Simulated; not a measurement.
# TiS: the cost of one run

Computed with an electronic-structure code (DFT r2SCAN, scalar-relativistic, plane waves, PAW, unless a step's input says otherwise).

1 further run of the same task is left out (set aside as unsound or not needed). Runs told in other sessions of the task aren't counted.

## (1) Starting point

It takes space group P6_3/mmc (No. 194, hexagonal). Conventional cell: a = 3.585 Å, b = 3.585 Å, c = 6.458 Å, α = 90.00°, β = 90.00°, γ = 120.00°. Around Ti (site symmetry -3m) lie 6 Se at 2.62 Å. Around Se (site symmetry -6m2) lie 6 Ti at 2.62 Å.

Structure file:

```
Ti Se
1.0
     3.58469    0.00000    0.00000
    -1.79234    3.10443    0.00000
     0.00000    0.00000    6.45804
Ti Se
2 2
Direct
  0.00000 0.00000 0.00000
  0.00000 0.00000 0.50000
  0.33333 0.66667 0.25000
  0.66667 0.33333 0.75000
```

This cell was relaxed beforehand with the same method: volume 17.97 Å³/atom, gap on the mesh none (metal), site moments up to 0.8 μB.

## (2) Swap Se → S

The start of TiS: fractional positions of relaxed TiSe, cell scaled by 0.963, a guess from tabulated radii. Atoms that may carry a moment start with parallel spins.

## (3) Quick check of gap, pressure and forces (TiS)

Contents of input.yaml:

```yaml
crystal:
  lattice:
    - [3.4537326344, 0.0, 0.0]
    - [-1.7268663172, 2.9910201992, 0.0]
    - [0.0, 0.0, 6.2221147558]
  atoms:
    - { symbol: Ti, position: [0.0, 0.0, 0.0], spin: 1.0 }
    - { symbol: Ti, position: [0.0, 0.0, 0.5], spin: 1.0 }
    - { symbol: S, position: [0.3333333333, 0.6666666667, 0.25] }
    - { symbol: S, position: [0.6666666667, 0.3333333333, 0.75] }
basis:
  ecutwfc: 500
kpoints:
  mp_grid: { grid: [6, 6, 4] }
hamiltonian:
  xc: r2scan
scf:
  occupations: { method: gaussian, width: 0.1 }
  lower_state_search: "off"
output:
  forces: true
  stress: true
  eigenvalues: true
  populations: true
magnetization:
  spin_polarized: true
```

Run with:

```
$ dft run input.yaml --threads 1 --pin off --max-ram 2560MiB --backend cpu --events-out ev --progress --plain --runs-dir out
```

**Question.** How long does this run take on 1 thread of Arm Neoverse V1, shared host, and how much memory does it need?

About 25 s, with a peak of 0.52 GiB.
